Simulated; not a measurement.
**Cu3H: what a guessed cell relaxes into**

The task: take a trial cell of Cu3H to zero force and stress.

Method: DFT PBE, scalar-relativistic, plane waves, PAW.

**1. The structure to begin with**

It takes space group Pm-3n (No. 223, cubic). The conventional cell has a = 4.565 Å, b = 4.565 Å, c = 4.565 Å, α = 90.00°, β = 90.00°, γ = 90.00°. Around Cu (site symmetry -4m2) lie 2 Cu at 2.28 Å and 4 H at 2.55 Å. H (site symmetry m-3) has 12 Cu at 2.55 Å as nearest neighbours.

As a file:

```
CELL_PARAMETERS angstrom
4.56548 0.00000 0.00000
0.00000 4.56548 0.00000
0.00000 0.00000 4.56548
ATOMIC_POSITIONS crystal
Cu 0.25000 0.00000 0.50000
Cu 0.50000 0.75000 0.00000
Cu 0.75000 0.00000 0.50000
Cu 0.50000 0.25000 0.00000
Cu 0.00000 0.50000 0.75000
Cu 0.00000 0.50000 0.25000
H 0.00000 0.00000 0.00000
H 0.50000 0.50000 0.50000
```

Recipe of the guess: species swapped into a database cell of Nb3Au (Pm-3n, No. 223), with Cu on the Nb sites and H on the Au sites. The dimensions are guesses.

**2. A first look at the guess**

The input, input.yaml:

```yaml
crystal:
  lattice:
    - [4.56548291, 0.0, 0.0]
    - [0.0, 4.56548291, 0.0]
    - [0.0, 0.0, 4.56548291]
  atoms:
    - { symbol: Cu, position: [0.25, 0.0, 0.5] }
    - { symbol: Cu, position: [0.5, 0.75, 0.0] }
    - { symbol: Cu, position: [0.75, 0.0, 0.5] }
    - { symbol: Cu, position: [0.5, 0.25, 0.0] }
    - { symbol: Cu, position: [0.0, 0.5, 0.75] }
    - { symbol: Cu, position: [0.0, 0.5, 0.25] }
    - { symbol: H, position: [0.0, 0.0, 0.0] }
    - { symbol: H, position: [0.5, 0.5, 0.5] }
basis:
  ecutwfc: 420
kpoints:
  mp_grid: { grid: [4, 4, 4] }
hamiltonian:
  xc: pbe
scf:
  occupations: { method: gaussian, width: 0.1 }
  lower_state_search: "off"
output:
  forces: true
  stress: true
  eigenvalues: true
```

Command:

```
dft run input.yaml --threads 1 --pin off --max-ram 2048MiB --backend cpu --events-out ev --progress --plain --runs-dir out
```

What it wrote (excerpt; [...] marks lines left out):

```text
Warning: RAYON_NUM_THREADS=1 ignored (pool sized by the plan → 1); use --threads N
[...]
Pseudopotentials: kind: paw
Pseudopotential: Cu, paw, valence charge 19, recommended cutoff 420 eV (normal), Cu.paw
Pseudopotential: H, paw, valence charge 1, recommended cutoff 420 eV (normal), H.paw
Functional definition: PBE
[...]
Crystal: 8 atoms, lattice volume = 95.161 Å³
Basis set: ecut = 420 eV, 1863 PW (Γ), exchange–correlation on 64×64×64 points (8 copies of the dense FFT grid, shifted against one another)
Bands: 70, of which v1, the nominal top of the filled ones, is band 58 counted from 1 (57 counted from 0)
Symmetry: 48 space group operations
Space group: Pm-3n (ITA 223), of the structure as read, at distance tolerance 4.6e-5 Å
[...]
Entropy (-TS):   -0.012304 eV (-1.538 meV/atom)
Fermi energy:    11.845177 eV
[...]
--- Forces (eV/Å), atoms counted from 1 ---
  atom   1  Cu     0.00000000     0.00000000    -0.00000000
  atom   2  Cu    -0.00000000     0.00000000    -0.00000000
  atom   3  Cu     0.00000000    -0.00000000     0.00000000
  atom   4  Cu     0.00000000     0.00000000     0.00000000
  atom   5  Cu     0.00000000     0.00000000     0.00000000
  atom   6  Cu    -0.00000000    -0.00000000     0.00000000
  atom   7  H      0.00000000     0.00000000     0.00000000
  atom   8  H      0.00000000     0.00000000     0.00000000
[...]
--- Stress (GPa, compression-positive) ---
       -6.429842       0.000000       0.000000
       -0.000000      -6.429842       0.000000
        0.000000       0.000000      -6.429842
  P = ⅓ Tr σ = -6.4298 GPa (-64.298 kbar)
--- Band table (eV; the first three rows and the last of 10) ---
[...]
```

Wall time 3 s (1 thread of Arm Neoverse V2, shared host); peak memory 0.35 GiB.

The probe gives pressure -6.4 GPa, largest force 0.00 eV/Å, gap on this mesh none (metal). A guess like this is first relaxed loosely on the coarse mesh.

(Continued in part 2 of 3.)
